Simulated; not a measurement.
**Fe3Bi: a trial structure relaxed**

Aim: relax Fe3Bi from this start, BiF3 (D0_3) type (Fm-3m, No. 225), and see where it ends.

Computed with an electronic-structure code (DFT PBE, scalar-relativistic, plane waves, PAW, unless a step's input says otherwise).

## Step 1: The structure to begin with

Symmetry: Fm-3m, No. 225, cubic system. The conventional cell has a = 6.618 Å, b = 6.618 Å, c = 6.618 Å, α = 90.00°, β = 90.00°, γ = 90.00°. Fe (site symmetry m-3m) is surrounded by 8 Fe at 2.87 Å. Fe (site symmetry -43m) is surrounded by 4 Fe at 2.87 Å and 4 Bi at 2.87 Å. Bi (site symmetry m-3m) has 8 Fe at 2.87 Å as nearest neighbours.

Coordinates:

```
CELL_PARAMETERS angstrom
0.00000 3.30882 3.30882
3.30882 0.00000 3.30882
3.30882 3.30882 0.00000
ATOMIC_POSITIONS crystal
Fe 0.50000 0.50000 0.50000
Fe 0.25000 0.25000 0.25000
Fe 0.75000 0.75000 0.75000
Bi 0.00000 0.00000 0.00000
```

## Step 2: Probe: one point at the start

Contents of input.yaml:

```yaml
crystal:
  lattice:
    - [0.0, 3.3088245549, 3.3088245549]
    - [3.3088245549, 0.0, 3.3088245549]
    - [3.3088245549, 3.3088245549, 0.0]
  atoms:
    - { symbol: Fe, position: [0.5, 0.5, 0.5], spin: 4.0 }
    - { symbol: Fe, position: [0.25, 0.25, 0.25], spin: 4.0 }
    - { symbol: Fe, position: [0.75, 0.75, 0.75], spin: 4.0 }
    - { symbol: Bi, position: [0.0, 0.0, 0.0] }
basis:
  ecutwfc: 420
kpoints:
  mp_grid: { grid: [6, 6, 6] }
hamiltonian:
  xc: pbe
scf:
  occupations: { method: gaussian, width: 0.1 }
  lower_state_search: "off"
output:
  forces: true
  stress: true
  eigenvalues: true
  populations: true
magnetization:
  spin_polarized: true
```

Command:

```sh
dft run input.yaml --threads 1 --pin off --max-ram 2560MiB --backend cpu --events-out ev --progress --plain --runs-dir out
```

The log of the run (excerpt; [...] marks lines left out):

```text
[...]
SCF converged after 15 iterations
Magnetization: 7.8247 μB (35.4124 up, 27.5876 down)
Absolute magnetization: 8.5280 μB (∫|ρ↑−ρ↓|, with the PAW one-centre terms)
Spin contamination: 0.2465 ħ² per cell (⟨S²⟩ above its minimum at these occupations)
Per-site moments (μB) at R_I (Å): [(2.8939828595733594, 1.1820295249987693), (2.618669682775022, 1.1820295249987696), (2.6186696827750238, 1.1820295249987691), (-0.03915659713840166, 1.1820295249987691)]
Free energy (F): -25835.556345 eV
[...]
E sigma→0 (E₀):  -25835.544150 eV
Entropy (-TS):   -0.024390 eV (-6.098 meV/atom)
Fermi energy:    13.788886 eV
[...]
--- Forces (eV/Å), atoms counted from 1 ---
  atom   1  Fe     0.00000000    -0.00000000     0.00000000
  atom   2  Fe    -0.00000000     0.00000000     0.00000000
  atom   3  Fe     0.00000000     0.00000000     0.00000000
  atom   4  Bi    -0.00000000     0.00000000     0.00000000
[...]
--- Stress (GPa, compression-positive) ---
      -14.638018      -0.000000       0.000000
        0.000000     -14.638018       0.000000
        0.000000       0.000000     -14.638018
  P = ⅓ Tr σ = -14.6380 GPa (-146.380 kbar)
--- Band table (eV; the first three rows and the last of 32) ---
[...]
--- Löwdin populations: 4 sites ---
  site symbol       q [e]    m [muB]
     0     Fe     15.5927     2.8865
     1     Fe     15.6230     2.6322
     2     Fe     15.6230     2.6322
     3     Bi     15.4688    -0.0773
  spilling = 0.010991 (of n_electrons = 63.000000)
```

It took 11 s on 1 thread of Arm Neoverse V1, shared host; peak memory 0.4 GiB.

Per atom:

| atom | moment in the atom's sphere (μB) | Löwdin electrons |
| --- | --- | --- |
| Fe1 | 2.89 | 15.59 |
| Fe2 | 2.62 | 15.62 |
| Fe3 | 2.62 | 15.62 |
| Bi4 | -0.04 | 15.47 |

The Löwdin counts miss 0.69 of the 63 electrons, which the atomic orbitals do not span, so they are no charges.

The probe gives pressure -14.6 GPa, largest force 0.00 eV/Å, gap on this mesh none (metal). Stress or forces are large, so a loose relaxation on a coarse mesh comes first.

## Step 3: A loose first relaxation

Contents of input.yaml:

```yaml
crystal:
  lattice:
    - [0.0, 3.3088245549, 3.3088245549]
    - [3.3088245549, 0.0, 3.3088245549]
    - [3.3088245549, 3.3088245549, 0.0]
  atoms:
    - { symbol: Fe, position: [0.5, 0.5, 0.5], spin: 3.18 }
    - { symbol: Fe, position: [0.25, 0.25, 0.25], spin: 2.88 }
    - { symbol: Fe, position: [0.75, 0.75, 0.75], spin: 2.88 }
    - { symbol: Bi, position: [0.0, 0.0, 0.0] }
basis:
  ecutwfc: 420
kpoints:
  mp_grid: { grid: [4, 4, 4] }
hamiltonian:
  xc: pbe
scf:
  occupations: { method: gaussian, width: 0.1 }
  lower_state_search: "off"
output:
  forces: true
  stress: true
  eigenvalues: true
  populations: true
magnetization:
  spin_polarized: true
relax:
  adjacent_minimum: "off"
  f_tol: 0.04
  max_steps: 70
  cell: { stress_tol: 0.4 }
```

Command:

```sh
dft run input.yaml --threads 1 --pin off --max-ram 2560MiB --backend cpu --events-out ev --progress --plain --runs-dir out
```

The log of the run:

```text
Warning: RAYON_NUM_THREADS=1 ignored (pool sized by the plan → 1); use --threads N
Engine: dft, aarch64-unknown-linux-gnu
Pseudopotentials: kind: paw
Pseudopotential: Fe, paw, valence charge 16, recommended cutoff 420 eV (normal), Fe.paw
Pseudopotential: Bi, paw, valence charge 15, recommended cutoff 420 eV (normal), Bi.paw
Functional definition: PBE
  parameter kappa = 0.804
  parameter beta = 0.06672455060314922
  exchange = pbe_x(kappa = kappa, mu = beta*pi^2/3)
  correlation = pbe_c(beta = beta)
Crystal: 4 atoms, lattice volume = 72.452 Å³
Basis set: ecut = 420 eV, 1411 PW (Γ), exchange–correlation on 64×64×64 points (8 copies of the dense FFT grid, shifted against one another)
Bands: 44, of which v1, the nominal top of the filled ones, is band 32 counted from 1 (31 counted from 0)
Symmetry: 48 space group operations
Space group: Fm-3m (ITA 225), of the structure as read, at distance tolerance 4.2e-5 Å
Magnetic group: BNS 225.116 (UNI 1618), of the structure as read, at distance tolerance 4.2e-5 Å
k-points: 8 of 64
Non-local potential: Fe, projectors of the file, l = 0: 3, l = 1: 2, l = 2: 3, l = 3: 1
Non-local potential: Bi, projectors of the file, l = 0: 2, l = 1: 2, l = 2: 2, l = 3: 2
PAW form: soft (Blöchl's): semilocal exchange-correlation on the pseudo side does not see the compensation charge
PAW one-centre angular grid: Fe, 590 points (default); XC on 64 Gauss nodes
PAW one-centre angular grid: Bi, 590 points (default); XC on 64 Gauss nodes
Initial density: superposition of atomic densities (chi_scale 0.1, normalization cell)
Starting moments: Σ|m| = 8.94 μB on 3 of 4 sites
Initial wavefunctions: pseudopotential atomic-orbital guess
Functional: x = pbe(κ = 0.804, μ = 0.2195149727645171), c = pbe(β = 0.06672455060314922)
SCF iter   1: F=—  HF=-25835.913814 eV  |F-HF|=—  |Δ(HF+E_count)|=         —  Δρ=7.03e-2 (↑2.85e-2 ↓7.03e-2)  dr2=7.17e0  dr2_m=5.38e-1  M=7.448 μB ∫|m|=7.755 μB  β_m=0.30  ethr=3.10e-3  ⟨swp⟩=6.1  Hψ=2449  notcnv=0  defer=3
preconditioner: auto → Kerker (q_TF=auto, 2.665 Å⁻¹)  [metal: Δε(μ)=0.139 eV  Ē_g=11.793 eV  σ=0.100 eV  W_gap=0.49  n_scr=14 (ndim 8)  ℏωp=27.2 eV  f_vac=0.000  D(μ)=4.82/eV (n_scr^D=58)]
spin=Collinear: Kerker preconditioning applied to the charge; magnetization (m = ρ↑ − ρ↓) channel mixes plain (no charge-response kernel on spin).
SCF iter   2: F=—  HF=-25835.807688 eV  |F-HF|=—  |Δ(HF+E_count)|=   1.06e-1  Δρ=1.21e-1 (↑2.60e-2 ↓1.21e-1)  dr2=1.67e1  dr2_m=1.82e0  M=7.890 μB ∫|m|=8.169 μB  β_m=0.30  ethr=3.10e-3  ⟨swp⟩=2.8  Hψ=1193  notcnv=0  defer=66
SCF iter   3: F=—  HF=-25835.626795 eV  |F-HF|=—  |Δ(HF+E_count)|=   1.81e-1  Δρ=6.21e-2 (↑1.77e-2 ↓6.21e-2)  dr2=4.18e0  dr2_m=5.29e-1  M=7.589 μB ∫|m|=8.032 μB  β_m=0.30  ethr=3.10e-3  ⟨swp⟩=2.1  Hψ=1027  notcnv=0  defer=65
SCF iter   4: F=—  HF=-25835.492897 eV  |F-HF|=—  |Δ(HF+E_count)|=   1.34e-1  Δρ=2.11e-2 (↑9.67e-3 ↓2.11e-2)  dr2=5.10e-1  dr2_m=7.80e-2  M=7.763 μB ∫|m|=8.219 μB  β_m=0.30  ethr=3.10e-3  ⟨swp⟩=2.0  Hψ=833  notcnv=0  defer=65
SCF iter   5: F=—  HF=-25835.520484 eV  |F-HF|=—  |Δ(HF+E_count)|=   2.76e-2  Δρ=3.45e-2 (↑1.54e-2 ↓3.45e-2)  dr2=1.56e0  dr2_m=1.48e-1  M=7.975 μB ∫|m|=8.418 μB  β_m=0.30  ethr=8.09e-4  ⟨swp⟩=3.0  Hψ=1202  notcnv=0  defer=65
SCF iter   6: F=—  HF=-25835.475258 eV  |F-HF|=—  |Δ(HF+E_count)|=   4.52e-2  Δρ=8.20e-3 (↑8.19e-3 ↓8.20e-3)  dr2=1.72e-2  dr2_m=4.11e-2  M=7.917 μB ∫|m|=8.424 μB  β_m=1.00  ethr=8.09e-4  ⟨swp⟩=2.0  Hψ=936  notcnv=0  defer=65
SCF iter   7: F=—  HF=-25835.495670 eV  |F-HF|=—  |Δ(HF+E_count)|=   2.04e-2  Δρ=5.87e-3 (↑1.11e-3 ↓5.87e-3)  dr2=2.36e-2  dr2_m=6.60e-3  M=7.877 μB ∫|m|=8.491 μB  β_m=0.30  ethr=2.73e-5  ⟨swp⟩=2.0  Hψ=1292  notcnv=0  defer=65
SCF iter   8: F=—  HF=-25835.504845 eV  |F-HF|=—  |Δ(HF+E_count)|=   9.17e-3  Δρ=2.24e-3 (↑2.03e-3 ↓2.24e-3)  dr2=2.66e-3  dr2_m=2.40e-3  M=7.877 μB ∫|m|=8.499 μB  β_m=0.30  ethr=2.73e-5  ⟨swp⟩=1.6  Hψ=701  notcnv=0  defer=65
Mixer restart at iter 8: flushing history
spin-set hold released at iteration 8 (site moments contracting): the magnetisation degrees of freedom join the quasi-Newton model from the next iteration; the mixer history was flushed
SCF iter   9: F=—  HF=-25835.509968 eV  |F-HF|=—  |Δ(HF+E_count)|=   5.12e-3  Δρ=1.84e-3 (↑1.84e-3 ↓1.01e-3)  dr2=1.32e-3  dr2_m=1.09e-3  M=7.885 μB ∫|m|=8.514 μB  β_m=0.52  ethr=4.23e-6  ⟨swp⟩=2.0  Hψ=726  notcnv=0  defer=65
SCF iter  10: F=—  HF=-25835.515545 eV  |F-HF|=—  |Δ(HF+E_count)|=   5.58e-3  Δρ=5.41e-3 (↑1.12e-3 ↓5.41e-3)  dr2=3.10e-2  dr2_m=3.83e-3  M=7.865 μB ∫|m|=8.512 μB  β_m=0.29  ethr=2.10e-6  ⟨swp⟩=2.0  Hψ=1195  notcnv=0  defer=65  recentre
SCF iter  11: F=—  HF=-25835.514497 eV  |F-HF|=—  |Δ(HF+E_count)|=   1.05e-3  Δρ=1.10e-3 (↑1.10e-3 ↓5.46e-4)  dr2=2.01e-4  dr2_m=4.22e-4  M=7.881 μB ∫|m|=8.527 μB  β_m=0.47  ethr=2.10e-6  ⟨swp⟩=2.0  Hψ=1068  notcnv=0  defer=65
SCF iter  12: F=—  HF=-25835.515628 eV  |F-HF|=—  |Δ(HF+E_count)|=   1.13e-3  Δρ=4.14e-4 (↑1.20e-4 ↓4.14e-4)  dr2=9.38e-5  dr2_m=3.90e-5  M=7.882 μB ∫|m|=8.544 μB  β_m=0.52  ethr=3.19e-7  ⟨swp⟩=2.1  Hψ=1171  notcnv=0  defer=65
SCF iter  13: F=—  HF=-25835.515642 eV  |F-HF|=—  |Δ(HF+E_count)|=   1.46e-5  Δρ=1.61e-4 (↑4.42e-5 ↓1.61e-4)  dr2=2.18e-5  dr2_m=4.13e-6  M=7.881 μB ∫|m|=8.546 μB  β_m=0.74  ethr=1.49e-7  ⟨swp⟩=2.0  Hψ=845  notcnv=0  defer=65
SCF iter  14: F=—  HF=-25835.515642 eV  |F-HF|=—  |Δ(HF+E_count)|=   1.04e-7  Δρ=7.72e-5 (↑1.44e-5 ↓7.72e-5)  dr2=5.75e-6  dr2_m=8.24e-7  M=7.881 μB ∫|m|=8.546 μB  β_m=0.87  ethr=3.46e-8  ⟨swp⟩=1.1  Hψ=642  notcnv=0  defer=65
SCF iter  15: F=—  HF=-25835.515642 eV  |F-HF|=—  |Δ(HF+E_count)|=   7.11e-8  Δρ=1.52e-5 (↑1.07e-5 ↓1.52e-5)  dr2=3.84e-7  dr2_m=8.51e-9  M=7.880 μB ∫|m|=8.546 μB  β_m=0.94  ethr=9.13e-9  ⟨swp⟩=1.4  Hψ=675  notcnv=0  defer=65
SCF iter  16: F=-25835.515642 eV  HF=-25835.515642 eV  |F-HF|=2.77e-8  |Δ(HF+E_count)|=   1.09e-8  Δρ=3.65e-6 (↑2.88e-6 ↓3.65e-6)  dr2=2.52e-8  dr2_m=4.95e-10  M=7.880 μB ∫|m|=8.546 μB  ethr=1.59e-10  ⟨swp⟩=9.4  Hψ=3179  notcnv=0
SCF 1 converged in 16 iterations: F = -25835.515642 eV  dr2 = 2.52e-8
relax step   1: F+E_penalty+E_count = -25835.51564220 eV  Δ(F+E_penalty+E_count) = +0.000e0 eV  max|allowed force component| = 1.229e-18 eV/Å  Δτ_max = 0.0000 Å  P = -14.937 GPa  Ω = 72.452 Å³  (16 SCF iters, dr2 threshold 1.00e-7 eV, accepted)
[... 22 lines left out ...]
relax step   2: F+E_penalty+E_count = -25836.23378178 eV  Δ(F+E_penalty+E_count) = -7.181e-1 eV  max|allowed force component| = 8.963e-18 eV/Å  Δτ_max = 0.0000 Å  P = -4.903 GPa  Ω = 62.364 Å³  energy of the carried Pulay correction = +3.575e-3 eV  (11 SCF iters, dr2 threshold 4.00e-7 eV, accepted)
[... 22 lines left out ...]
relax step   3: F+E_penalty+E_count = -25836.25545091 eV  Δ(F+E_penalty+E_count) = -2.167e-2 eV  max|allowed force component| = 6.867e-18 eV/Å  Δτ_max = 0.0000 Å  P = +3.401 GPa  Ω = 58.400 Å³  energy of the carried Pulay correction = +5.132e-3 eV  (13 SCF iters, dr2 threshold 4.00e-7 eV, accepted)
[... 15 lines left out ...]
relax step   4: F+E_penalty+E_count = -25836.27230930 eV  Δ(F+E_penalty+E_count) = -1.686e-2 eV  max|allowed force component| = 5.421e-18 eV/Å  Δτ_max = 0.0000 Å  P = +0.334 GPa  Ω = 59.838 Å³  energy of the carried Pulay correction = +4.556e-3 eV  (9 SCF iters, dr2 threshold 4.00e-7 eV, accepted)
[... 13 lines left out ...]
relax step   5: F+E_penalty+E_count = -25836.26557421 eV  Δ(F+E_penalty+E_count) = +6.735e-3 eV  max|allowed force component| = 5.385e-18 eV/Å  Δτ_max = 0.0000 Å  P = +0.374 GPa  Ω = 59.838 Å³  stress off target by 3.74e-1 GPa  SCF on the basis re-selected at this cell (its energy is not comparable with the rows above)  (7 SCF iters)
basis re-selected at this cell: Δ(F+E_penalty+E_count) = +6.735e-3 eV, ΔP = +0.039 GPa vs the last step (what re-selecting the basis moved, of the pressure what is left beyond the Pulay correction that the steps carried, after the strain that the cell walked since its last selection, with what the two solves' SCF thresholds leave and, on support functions, any second-order correction that the steps lacked; it is no measure of the basis error at this ecutwfc). The dense FFT grid was sized anew with the basis: this SCF ran on 30×30×30 points, the steps before it on 32×32×32, so part of this shift can come from that change (see relax.cell in the input reference). This SCF's stress stands 3.74e-1 GPa from its target on what of the cell is left free (relax.cell.stress_tol is 4.00e-1 GPa) and its largest allowed force component is 5.38e-18 eV/Å (relax.f_tol is 4.00e-2 eV/Å): within both
SCF converged after 7 iterations
Magnetization: 7.4246 μB (35.2123 up, 27.7877 down)
Absolute magnetization: 7.8489 μB (∫|ρ↑−ρ↓|, with the PAW one-centre terms)
Spin contamination: 0.1487 ħ² per cell (⟨S²⟩ above its minimum at these occupations)
Per-site moments (μB) at R_I (Å): [(2.8158189389626216, 1.109013956290035), (2.3756499765644064, 1.1090139562900352), (2.375649976564407, 1.109013956290035), (-0.0032327953396490148, 1.109013956290035)]
Free energy (F): -25836.265574 eV
Harris-Foulkes:  -25836.265574 eV  (|F-HF|=2.00e-9)
Internal energy: -25836.247268 eV  (E = F + TS)
E sigma→0 (E₀):  -25836.256421 eV
Entropy (-TS):   -0.018306 eV (-4.576 meV/atom)
Fermi energy:    17.337879 eV
--- Per-component energies (eV) ---
  E_band       = -702.406569
  E_kinetic    = 1353.844572
  E_local      = -8045.190166  (includes V_loc(G=0)·N_el)
  E_nonlocal   = 1231.765672
  E_hartree    = 3276.411248
  E_xc         = -500.962313
  E_vxc        = -594.810037  (∫ρ·V_xc dr)
  E_paw        = -14774.189908  (= ΣΔE_a)
  E_vpaw       = -1200.841981  (= ΣTr[D̂ρ^β])
  E_aug_tail   = 0.002231  (compensation charges beyond the density's cutoff)
  E_ewald      = -8377.928605
  E_smearing   = -0.018306  (= −TS)
  E_closure    = 0.000000  (closes the sum)
  Σ components = -25836.265574   (vs F -25836.265574, Δ=0.00e0)
--- Forces (eV/Å), atoms counted from 1 ---
  atom   1  Fe     0.00000000    -0.00000000    -0.00000000
  atom   2  Fe    -0.00000000    -0.00000000    -0.00000000
  atom   3  Fe    -0.00000000     0.00000000     0.00000000
  atom   4  Bi    -0.00000000     0.00000000     0.00000000
  max |Σ_I F_I| component: 1.30e-18 eV/Å
--- Stress (GPa, compression-positive) ---
        0.373673       0.000000       0.000000
        0.000000       0.373673       0.000000
        0.000000      -0.000000       0.373673
  P = ⅓ Tr σ = 0.3737 GPa (3.737 kbar)
--- Band table (eV; the first three rows and the last of 16) ---
  k-point 0 ↑: bands = ["-71.3146", "-70.6783", "-70.6744", "-37.3681", "-37.3681", "-37.3681", "-36.7699", "-36.7699", "-36.7699", "-36.7478", "-36.7478", "-36.7478", "-5.7383", "-5.7383", "-5.7383", "-5.6729", "-5.6729", "4.1019", "13.0208", "13.0208", "13.0208", "13.4342", "13.4342", "14.3531", "14.3531", "14.3531", "15.4629", "15.4629", "15.9386", "15.9386", "15.9386", "15.9977", "15.9977", "16.6815", "19.7307", "19.7307", "19.7307", "21.6826", "21.6826", "21.6826", "22.9551", "23.0756", "23.0756", "23.0756"]
[... 3 lines left out ...]
--- Relaxed structure (4 steps of the walk, 4 accepted, 1 SCFs on fresh bases) ---
  F+E_penalty+E_count = -25836.26557421 eV   max|allowed force component| = 5.385e-18 eV/Å   (the final SCF, on the basis selected at the relaxed cell)
  cell:  # Å, volume = 59.8380 Å³
    - [6.878751501203463e-34, 3.104433969450199, 3.104433969450199]
    - [3.104433969450199, 7.643065481399218e-35, 3.104433969450199]
    - [3.104433969450199, 3.104433969450199, -5.095372032895588e-35]
  atoms:
    - { symbol: Fe, position: [0.5, 0.5, 0.5] }
    - { symbol: Fe, position: [0.25, 0.25, 0.25] }
    - { symbol: Fe, position: [0.75, 0.75, 0.75] }
    - { symbol: Bi, position: [-2.5790164613293628e-33, 2.100544642921838e-33, 1.0758433732985388e-33] }
--- Löwdin populations: 4 sites ---
  site symbol       q [e]    m [muB]
     0     Fe     15.5931     2.8245
     1     Fe     15.6660     2.3821
     2     Fe     15.6660     2.3821
     3     Bi     15.3773     0.0205
  spilling = 0.011074 (of n_electrons = 63.000000)
```

It took 25 s on 1 thread of Arm Neoverse V1, shared host; peak memory 0.37 GiB.

The steps of the relaxation:

```
step  energy from step 1 (eV/cell)  largest force component (eV/Å)  pressure (GPa)  volume (Å³)
   1                        0.0000                          0.0000          -14.94        72.45
   2                       -0.7181                          0.0000           -4.90        62.36
   3                       -0.7398                          0.0000            3.40        58.40
   4                       -0.7567                          0.0000            0.33        59.84
   5                       -0.7499                          0.0000            0.37        59.84
```

Step 1 is the start. Step 5 repeats the geometry before it on a plane-wave basis chosen anew for that cell, so its energy need not be comparable with the rows above.

Lengths and angles in the start's conventional setting:

|  | before | after | change |
| --- | --- | --- | --- |
| a (Å) | 6.618 | 6.209 | -6.2 % |
| b (Å) | 6.618 | 6.209 | -6.2 % |
| c (Å) | 6.618 | 6.209 | -6.2 % |
| volume (Å³/atom) | 18.11 | 14.96 | -17.4 % |
| shortest distance (Å) | 2.866 | 2.689 | -6.2 % |
| space group (0.01 Å) | Fm-3m | Fm-3m | same |

Forces and stress were held to the start's 48 operations: a distortion of lower symmetry was not tested.

Site by site:

| atom | moment in the atom's sphere (μB) | Löwdin electrons |
| --- | --- | --- |
| Fe1 | 2.82 | 15.59 |
| Fe2 | 2.38 | 15.67 |
| Fe3 | 2.38 | 15.67 |
| Bi4 | 0.00 | 15.38 |

The Löwdin counts miss 0.70 of the 63 electrons, which the atomic orbitals do not span, so they are no charges.

(Continued in part 2 of 4.)
